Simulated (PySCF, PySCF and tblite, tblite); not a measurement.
# C8H12O: conformers and averaged spectra, part 2 of 4

PySCF and tblite. Atoms count from 0. Earlier steps stand in the parts before.

## 6. Shieldings, conformer 2: KT3/pcSseg-1

The job: settings as JSON, then the geometry in Å.

```
{"job": {"xc": "KT3", "basis": "pcSseg-1", "kind": "nmr", "pop": false}, "charge": 0, "multiplicity": 1}
C      3.306585    -0.165987    -0.322530
C      1.858667    -0.302509     0.128193
C      0.905423     0.444189    -0.812576
C     -0.508294     0.295160    -0.362197
C     -1.296025     1.199359     0.225948
C     -2.654227     0.676573     0.561813
C     -2.625583    -0.774112     0.077363
C     -1.236385    -0.980915    -0.505865
O     -0.822811    -2.003479    -0.997925
H      3.605661     0.880284    -0.341725
H      3.967795    -0.699487     0.356185
H      3.434396    -0.577890    -1.320982
H      1.748449     0.095919     1.139899
H      1.577885    -1.356579     0.147696
H      1.001993     0.019630    -1.814602
H      1.175587     1.501766    -0.850371
H     -1.021562     2.217050     0.450761
H     -3.427673     1.263613     0.061355
H     -2.839038     0.750256     1.636021
H     -2.788689    -1.490727     0.882321
H     -3.371073    -0.975172    -0.692076
```

What it wrote:

```text
coarse grid: 17216 points
cycle   1  E = -393.1198674512  dE =  1.042e+00  |g| = 9.825e-01  |ddm| = 4.215e+00
cycle   2  E = -392.0489443970  dE =  1.071e+00  |g| = 2.305e+00  |ddm| = 5.191e+00
cycle   3  E = -393.2685128294  dE = -1.220e+00  |g| = 5.058e-01  |ddm| = 4.705e+00
cycle   4  E = -393.3323569810  dE = -6.384e-02  |g| = 1.460e-01  |ddm| = 7.111e-01
cycle   5  E = -393.3353953330  dE = -3.038e-03  |g| = 9.701e-02  |ddm| = 1.936e-01
cycle   6  E = -393.3377058046  dE = -2.310e-03  |g| = 2.487e-02  |ddm| = 1.139e-01
cycle   7  E = -393.3378799882  dE = -1.742e-04  |g| = 5.897e-03  |ddm| = 3.023e-02
cycle   8  E = -393.3378882958  dE = -8.308e-06  |g| = 1.524e-03  |ddm| = 8.427e-03
final grid: 165336 points
cycle   9  E = -393.3706253194  dE = -2.764e-04  |g| = 1.668e-02  |ddm| = 8.393e-02
cycle  10  E = -393.3702690566  dE =  3.563e-04  |g| = 4.479e-02  |ddm| = 6.379e-02
cycle  11  E = -393.3706701348  dE = -4.011e-04  |g| = 4.662e-03  |ddm| = 5.123e-02
cycle  12  E = -393.3706757571  dE = -5.622e-06  |g| = 1.162e-03  |ddm| = 6.134e-03
cycle  13  E = -393.3706760250  dE = -2.679e-07  |g| = 5.249e-04  |ddm| = 1.368e-03
cycle  14  E = -393.3706760970  dE = -7.207e-08  |g| = 1.420e-04  |ddm| = 7.533e-04
cycle  15  E = -393.3706761026  dE = -5.611e-09  |g| = 4.038e-05  |ddm| = 1.850e-04
cycle  16  E = -393.3706761031  dE = -4.271e-10  |g| = 6.325e-06  |ddm| = 5.448e-05
converged SCF energy = -393.3706761031

GIAO shielding tensors (ppm)
atom      isotropic    diamagn.    paramagn.     s11        s22        s33       span
  0 C      166.358     244.694     -78.336    155.650    158.142    185.281     29.631
  1 C      154.867     249.293     -94.426    140.166    156.480    167.954     27.788
  2 C      149.886     249.191     -99.305    129.686    150.587    169.386     39.700
  3 C       41.310     264.130    -222.820    -50.902     30.478    144.353    195.255
  4 C       32.214     252.175    -219.961    -70.510     31.847    135.305    205.815
  5 C      153.525     253.233     -99.707    146.583    149.547    164.446     17.863
  6 C      148.935     256.724    -107.789    138.248    141.158    167.399     29.151
  7 C       -9.695     246.708    -256.404    -77.198    -14.547     62.659    139.857
  8 O     -219.050     404.057    -623.107   -708.125   -308.735    359.712   1067.837
  9 H       30.843      28.754       2.090     26.907     29.269     36.354      9.448
 10 H       30.456      27.138       3.317     26.253     27.718     37.396     11.142
 11 H       30.714      28.561       2.152     26.819     29.089     36.233      9.413
 12 H       30.762      33.718      -2.957     26.182     31.248     34.855      8.673
 13 H       29.696      33.671      -3.975     24.564     30.718     33.806      9.242
 14 H       29.303      32.925      -3.623     26.213     28.748     32.946      6.733
 15 H       29.739      33.805      -4.066     25.216     30.248     33.753      8.537
 16 H       24.449      35.250     -10.801     21.253     24.094     27.998      6.745
 17 H       29.159      28.610       0.549     25.090     27.200     35.188     10.098
 18 H       29.190      29.956      -0.766     25.334     27.173     35.064      9.730
 19 H       29.531      30.557      -1.026     26.030     28.142     34.421      8.391
 20 H       29.529      29.151       0.378     25.744     28.181     34.661      8.918
```

Run time: 63 s. Hardware: 1 thread of Arm Neoverse V1, shared host; peak memory 0.82 GiB.

This run: HOMO -5.59 eV, LUMO -2.10 eV; dipole 3.13 D.

## 7. Single-point energy, conformer 2: PBE0/def2-SVP

Changed since step 6:

```diff
@@ -1,2 +1,2 @@
-{"job": {"xc": "KT3", "basis": "pcSseg-1", "kind": "nmr", "pop": false}, "charge": 0, "multiplicity": 1}
+{"job": {"xc": "PBE0", "basis": "def2-SVP", "kind": "sp"}, "charge": 0, "multiplicity": 1}
 C      3.306585    -0.165987    -0.322530
```

What it wrote:

```text
coarse grid: 17216 points
cycle   1  E = -386.3524790585  dE =  1.234e+00  |g| = 8.009e-01  |ddm| = 4.806e+00
cycle   2  E = -385.9582218194  dE =  3.943e-01  |g| = 1.600e+00  |ddm| = 4.181e+00
cycle   3  E = -386.4857314597  dE = -5.275e-01  |g| = 2.044e-01  |ddm| = 3.277e+00
cycle   4  E = -386.4958045135  dE = -1.007e-02  |g| = 5.836e-02  |ddm| = 3.144e-01
cycle   5  E = -386.4966038768  dE = -7.994e-04  |g| = 1.437e-02  |ddm| = 7.751e-02
cycle   6  E = -386.4966428992  dE = -3.902e-05  |g| = 7.329e-03  |ddm| = 2.278e-02
cycle   7  E = -386.4966566572  dE = -1.376e-05  |g| = 1.601e-03  |ddm| = 9.820e-03
cycle   8  E = -386.4966571952  dE = -5.380e-07  |g| = 4.844e-04  |ddm| = 2.932e-03
final grid: 165336 points
cycle   9  E = -386.5617450127  dE = -3.234e-05  |g| = 1.275e-02  |ddm| = 4.774e-02
cycle  10  E = -386.5616659192  dE =  7.909e-05  |g| = 2.348e-02  |ddm| = 4.242e-02
cycle  11  E = -386.5617804103  dE = -1.145e-04  |g| = 3.063e-03  |ddm| = 3.184e-02
cycle  12  E = -386.5617825226  dE = -2.112e-06  |g| = 2.022e-04  |ddm| = 3.852e-03
cycle  13  E = -386.5617825289  dE = -6.346e-09  |g| = 1.266e-04  |ddm| = 4.168e-04
cycle  14  E = -386.5617825326  dE = -3.738e-09  |g| = 4.298e-05  |ddm| = 1.676e-04
cycle  15  E = -386.5617825331  dE = -4.505e-10  |g| = 1.271e-05  |ddm| = 6.251e-05
converged SCF energy = -386.5617825331
```

Wall time 17 s (1 thread of Arm Neoverse V1, shared host); peak memory 0.75 GiB.

Key values: HOMO -6.90 eV, LUMO -1.07 eV; dipole 3.18 D.

## 8. Shieldings, conformer 3: KT3/pcSseg-1

The job: settings as JSON, then the geometry in Å.

```
{"job": {"xc": "KT3", "basis": "pcSseg-1", "kind": "nmr", "pop": false}, "charge": 0, "multiplicity": 1}
C     -2.221360    -1.018089    -0.229001
C     -2.155962     0.483493     0.018040
C     -1.015511     1.143424    -0.767567
C      0.314979     0.587251    -0.381009
C      1.018903     0.797732     0.734599
C      2.301677     0.033753     0.779807
C      2.319744    -0.746109    -0.536320
C      1.039464    -0.354363    -1.256717
O      0.693411    -0.740234    -2.347502
H     -3.081915    -1.451457     0.275903
H     -2.302764    -1.224206    -1.293507
H     -1.323041    -1.506866     0.142073
H     -2.016772     0.673430     1.084938
H     -3.099138     0.943306    -0.284387
H     -1.033854     2.221176    -0.589064
H     -1.162285     0.961317    -1.834252
H      0.730952     1.446358     1.545739
H      2.326251    -0.624131     1.651644
H      3.151385     0.714666     0.867175
H      3.176615    -0.497840    -1.162354
H      2.330300    -1.825665    -0.385013
```

What it wrote:

```text
coarse grid: 17216 points
cycle   1  E = -393.1191984125  dE =  1.047e+00  |g| = 9.817e-01  |ddm| = 4.199e+00
cycle   2  E = -391.9911240771  dE =  1.128e+00  |g| = 2.341e+00  |ddm| = 5.167e+00
cycle   3  E = -393.2625815914  dE = -1.271e+00  |g| = 5.215e-01  |ddm| = 4.702e+00
cycle   4  E = -393.3304376111  dE = -6.786e-02  |g| = 1.592e-01  |ddm| = 7.468e-01
cycle   5  E = -393.3345201944  dE = -4.083e-03  |g| = 9.788e-02  |ddm| = 2.082e-01
cycle   6  E = -393.3368011170  dE = -2.281e-03  |g| = 2.914e-02  |ddm| = 1.159e-01
cycle   7  E = -393.3370342312  dE = -2.331e-04  |g| = 6.736e-03  |ddm| = 3.431e-02
cycle   8  E = -393.3370447552  dE = -1.052e-05  |g| = 1.985e-03  |ddm| = 9.439e-03
cycle   9  E = -393.3370456560  dE = -9.008e-07  |g| = 4.821e-04  |ddm| = 2.518e-03
final grid: 165336 points
cycle  10  E = -393.3689043348  dE = -2.757e-04  |g| = 1.572e-02  |ddm| = 8.218e-02
cycle  11  E = -393.3686012228  dE =  3.031e-04  |g| = 4.133e-02  |ddm| = 6.056e-02
cycle  12  E = -393.3689428195  dE = -3.416e-04  |g| = 5.161e-03  |ddm| = 4.839e-02
cycle  13  E = -393.3689494897  dE = -6.670e-06  |g| = 1.120e-03  |ddm| = 5.978e-03
cycle  14  E = -393.3689497089  dE = -2.192e-07  |g| = 5.782e-04  |ddm| = 1.370e-03
cycle  15  E = -393.3689497991  dE = -9.020e-08  |g| = 1.220e-04  |ddm| = 7.905e-04
cycle  16  E = -393.3689498036  dE = -4.509e-09  |g| = 2.454e-05  |ddm| = 1.759e-04
cycle  17  E = -393.3689498037  dE = -1.421e-10  |g| = 6.438e-06  |ddm| = 2.983e-05
converged SCF energy = -393.3689498037

GIAO shielding tensors (ppm)
atom      isotropic    diamagn.    paramagn.     s11        s22        s33       span
  0 C      169.190     248.591     -79.401    156.481    168.418    182.671     26.190
  1 C      152.793     248.392     -95.599    142.906    150.683    164.791     21.885
  2 C      156.192     247.648     -91.456    139.709    155.842    173.026     33.317
  3 C       41.288     264.369    -223.081    -51.147     31.306    143.705    194.853
  4 C       31.699     252.943    -221.244    -73.411     27.013    141.494    214.905
  5 C      153.379     252.121     -98.742    145.921    149.716    164.501     18.580
  6 C      150.013     255.648    -105.635    139.834    142.746    167.460     27.626
  7 C       -9.809     247.630    -257.439    -77.217    -15.884     63.674    140.891
  8 O     -216.102     402.420    -618.522   -698.019   -310.147    359.860   1057.878
  9 H       30.840      28.635       2.204     26.421     28.054     38.044     11.623
 10 H       30.945      30.959      -0.014     27.112     29.430     36.292      9.179
 11 H       31.036      33.621      -2.585     26.479     31.947     34.683      8.204
 12 H       30.450      32.701      -2.250     26.541     29.371     35.439      8.898
 13 H       29.958      29.196       0.762     25.710     28.099     36.066     10.355
 14 H       29.495      30.988      -1.493     24.959     27.882     35.645     10.685
 15 H       29.189      32.409      -3.220     26.035     28.005     33.529      7.494
 16 H       24.346      34.985     -10.638     20.759     23.907     28.373      7.614
 17 H       29.146      30.375      -1.229     25.402     27.094     34.942      9.540
 18 H       29.080      28.697       0.383     24.866     27.120     35.255     10.389
 19 H       29.495      28.857       0.638     25.464     28.115     34.907      9.442
 20 H       29.475      30.661      -1.187     26.170     27.851     34.404      8.234
```

It took 68 s on 1 thread of Arm Neoverse V1, shared host; peak memory 0.79 GiB.

In short: HOMO -5.62 eV, LUMO -2.15 eV; dipole 3.23 D.

## 9. Single-point energy, conformer 3: PBE0/def2-SVP

Changed since step 8:

```diff
@@ -1,2 +1,2 @@
-{"job": {"xc": "KT3", "basis": "pcSseg-1", "kind": "nmr", "pop": false}, "charge": 0, "multiplicity": 1}
+{"job": {"xc": "PBE0", "basis": "def2-SVP", "kind": "sp"}, "charge": 0, "multiplicity": 1}
 C     -2.221360    -1.018089    -0.229001
```

What it wrote:

```text
coarse grid: 17216 points
cycle   1  E = -386.3517278067  dE =  1.240e+00  |g| = 8.005e-01  |ddm| = 4.812e+00
cycle   2  E = -385.9527156174  dE =  3.990e-01  |g| = 1.604e+00  |ddm| = 4.123e+00
cycle   3  E = -386.4848532121  dE = -5.321e-01  |g| = 2.072e-01  |ddm| = 3.229e+00
cycle   4  E = -386.4951099990  dE = -1.026e-02  |g| = 6.165e-02  |ddm| = 3.201e-01
cycle   5  E = -386.4960168430  dE = -9.068e-04  |g| = 1.340e-02  |ddm| = 8.378e-02
cycle   6  E = -386.4960491298  dE = -3.229e-05  |g| = 7.290e-03  |ddm| = 2.196e-02
cycle   7  E = -386.4960626402  dE = -1.351e-05  |g| = 1.757e-03  |ddm| = 9.962e-03
cycle   8  E = -386.4960632724  dE = -6.322e-07  |g| = 5.586e-04  |ddm| = 3.125e-03
final grid: 165336 points
cycle   9  E = -386.5602548632  dE = -3.327e-05  |g| = 1.271e-02  |ddm| = 5.079e-02
cycle  10  E = -386.5601702437  dE =  8.462e-05  |g| = 2.394e-02  |ddm| = 4.312e-02
cycle  11  E = -386.5602897919  dE = -1.195e-04  |g| = 2.856e-03  |ddm| = 3.226e-02
cycle  12  E = -386.5602916289  dE = -1.837e-06  |g| = 2.244e-04  |ddm| = 3.570e-03
cycle  13  E = -386.5602916375  dE = -8.656e-09  |g| = 1.258e-04  |ddm| = 4.883e-04
cycle  14  E = -386.5602916410  dE = -3.465e-09  |g| = 4.650e-05  |ddm| = 1.720e-04
cycle  15  E = -386.5602916415  dE = -5.433e-10  |g| = 1.221e-05  |ddm| = 6.552e-05
converged SCF energy = -386.5602916415
```

Wall time 17 s (1 thread of Arm Neoverse V1, shared host); peak memory 0.76 GiB.

This run: HOMO -6.93 eV, LUMO -1.12 eV; dipole 3.27 D.

## 10. Shieldings, conformer 4: KT3/pcSseg-1

The job: settings as JSON, then the geometry in Å.

```
{"job": {"xc": "KT3", "basis": "pcSseg-1", "kind": "nmr", "pop": false}, "charge": 0, "multiplicity": 1}
C      3.358958     0.082085     0.273643
C      1.912967     0.554375     0.184156
C      0.954369    -0.623637     0.043032
C     -0.484418    -0.240983    -0.051687
C     -1.059488     0.964297    -0.030362
C     -2.548137     0.913831    -0.154077
C     -2.866207    -0.578046    -0.262581
C     -1.521564    -1.283416    -0.194441
O     -1.344708    -2.477028    -0.247709
H      3.494859    -0.568944     1.134475
H      3.635299    -0.472424    -0.620508
H      4.033876     0.928953     0.374188
H      1.800023     1.218168    -0.675866
H      1.659891     1.121630     1.082587
H      1.069160    -1.300747     0.895229
H      1.209139    -1.205686    -0.848144
H     -0.550670     1.908375     0.064195
H     -2.879066     1.471667    -1.033118
H     -3.021433     1.375308     0.715638
H     -3.500326    -0.934113     0.549336
H     -3.361445    -0.836723    -1.198458
```

What it wrote:

```text
coarse grid: 17216 points
cycle   1  E = -393.1205453413  dE =  1.045e+00  |g| = 9.819e-01  |ddm| = 4.258e+00
cycle   2  E = -392.0943133424  dE =  1.026e+00  |g| = 2.275e+00  |ddm| = 5.426e+00
cycle   3  E = -393.2709167574  dE = -1.177e+00  |g| = 4.989e-01  |ddm| = 4.909e+00
cycle   4  E = -393.3320002371  dE = -6.108e-02  |g| = 1.467e-01  |ddm| = 7.151e-01
cycle   5  E = -393.3349575925  dE = -2.957e-03  |g| = 9.906e-02  |ddm| = 2.061e-01
cycle   6  E = -393.3374334545  dE = -2.476e-03  |g| = 2.328e-02  |ddm| = 1.169e-01
cycle   7  E = -393.3375850218  dE = -1.516e-04  |g| = 6.072e-03  |ddm| = 2.911e-02
cycle   8  E = -393.3375939585  dE = -8.937e-06  |g| = 1.443e-03  |ddm| = 8.910e-03
final grid: 165336 points
cycle   9  E = -393.3702324919  dE = -2.819e-04  |g| = 1.718e-02  |ddm| = 9.457e-02
cycle  10  E = -393.3698578425  dE =  3.746e-04  |g| = 4.609e-02  |ddm| = 6.795e-02
cycle  11  E = -393.3702804653  dE = -4.226e-04  |g| = 4.687e-03  |ddm| = 5.403e-02
cycle  12  E = -393.3702860829  dE = -5.618e-06  |g| = 1.187e-03  |ddm| = 6.513e-03
cycle  13  E = -393.3702863695  dE = -2.866e-07  |g| = 5.220e-04  |ddm| = 1.416e-03
cycle  14  E = -393.3702864401  dE = -7.062e-08  |g| = 1.507e-04  |ddm| = 7.700e-04
cycle  15  E = -393.3702864465  dE = -6.414e-09  |g| = 4.058e-05  |ddm| = 2.055e-04
cycle  16  E = -393.3702864469  dE = -4.266e-10  |g| = 7.477e-06  |ddm| = 5.879e-05
converged SCF energy = -393.3702864469

GIAO shielding tensors (ppm)
atom      isotropic    diamagn.    paramagn.     s11        s22        s33       span
  0 C      166.998     244.149     -77.151    155.333    160.194    185.467     30.134
  1 C      158.896     249.635     -90.739    151.218    160.551    164.917     13.699
  2 C      151.231     250.377     -99.146    140.770    146.441    166.481     25.710
  3 C       41.236     263.377    -222.142    -44.369     29.368    138.708    183.078
  4 C       35.021     252.499    -217.478    -68.566     27.552    146.079    214.646
  5 C      153.107     252.969     -99.862    145.794    148.652    164.877     19.084
  6 C      149.287     257.641    -108.354    138.356    142.128    167.377     29.021
  7 C       -9.802     245.826    -255.628    -76.567    -13.969     61.129    137.696
  8 O     -220.128     402.174    -622.302   -708.641   -312.828    361.086   1069.727
  9 H       30.673      28.702       1.971     26.847     28.822     36.350      9.502
 10 H       30.673      28.704       1.969     26.847     28.823     36.350      9.504
 11 H       30.351      26.670       3.681     25.732     28.053     37.269     11.537
 12 H       30.166      33.888      -3.722     25.276     30.529     34.693      9.417
 13 H       30.163      33.887      -3.724     25.270     30.526     34.693      9.422
 14 H       29.541      33.641      -4.100     25.070     29.943     33.608      8.538
 15 H       29.539      33.648      -4.109     25.061     29.951     33.604      8.543
 16 H       24.608      36.221     -11.612     20.798     23.396     29.631      8.833
 17 H       29.156      29.598      -0.442     25.024     27.392     35.054     10.030
 18 H       29.157      29.593      -0.436     25.022     27.395     35.054     10.032
 19 H       29.536      29.254       0.282     25.801     28.139     34.668      8.868
 20 H       29.536      29.250       0.286     25.800     28.142     34.666      8.866
```

It took 63 s on 1 thread of Arm Neoverse V1, shared host; peak memory 0.82 GiB.

In short: HOMO -5.56 eV, LUMO -2.05 eV; dipole 3.22 D.

## 11. Single-point energy, conformer 4: PBE0/def2-SVP

Changed since step 10:

```diff
@@ -1,2 +1,2 @@
-{"job": {"xc": "KT3", "basis": "pcSseg-1", "kind": "nmr", "pop": false}, "charge": 0, "multiplicity": 1}
+{"job": {"xc": "PBE0", "basis": "def2-SVP", "kind": "sp"}, "charge": 0, "multiplicity": 1}
 C      3.358958     0.082085     0.273643
```

What it wrote:

```text
coarse grid: 17216 points
cycle   1  E = -386.3527404293  dE =  1.238e+00  |g| = 8.017e-01  |ddm| = 4.837e+00
cycle   2  E = -385.9681161765  dE =  3.846e-01  |g| = 1.591e+00  |ddm| = 4.251e+00
cycle   3  E = -386.4858684730  dE = -5.178e-01  |g| = 2.045e-01  |ddm| = 3.318e+00
cycle   4  E = -386.4959113479  dE = -1.004e-02  |g| = 5.879e-02  |ddm| = 3.150e-01
cycle   5  E = -386.4967026765  dE = -7.913e-04  |g| = 1.703e-02  |ddm| = 8.442e-02
cycle   6  E = -386.4967645702  dE = -6.189e-05  |g| = 7.257e-03  |ddm| = 2.587e-02
cycle   7  E = -386.4967779303  dE = -1.336e-05  |g| = 1.666e-03  |ddm| = 9.732e-03
cycle   8  E = -386.4967785246  dE = -5.942e-07  |g| = 4.793e-04  |ddm| = 3.110e-03
final grid: 165336 points
cycle   9  E = -386.5617784693  dE = -4.067e-05  |g| = 1.316e-02  |ddm| = 6.649e-02
cycle  10  E = -386.5616953145  dE =  8.315e-05  |g| = 2.405e-02  |ddm| = 4.340e-02
cycle  11  E = -386.5618161387  dE = -1.208e-04  |g| = 3.219e-03  |ddm| = 3.307e-02
cycle  12  E = -386.5618184542  dE = -2.315e-06  |g| = 2.007e-04  |ddm| = 4.120e-03
cycle  13  E = -386.5618184624  dE = -8.176e-09  |g| = 9.761e-05  |ddm| = 4.522e-04
cycle  14  E = -386.5618184645  dE = -2.115e-09  |g| = 3.684e-05  |ddm| = 1.378e-04
cycle  15  E = -386.5618184648  dE = -3.033e-10  |g| = 1.451e-05  |ddm| = 5.602e-05
converged SCF energy = -386.5618184648
```

Wall time 15 s (1 thread of Arm Neoverse V1, shared host); peak memory 0.75 GiB.

Key values: HOMO -6.87 eV, LUMO -1.01 eV; dipole 3.25 D.

[end of part 2 of 4]
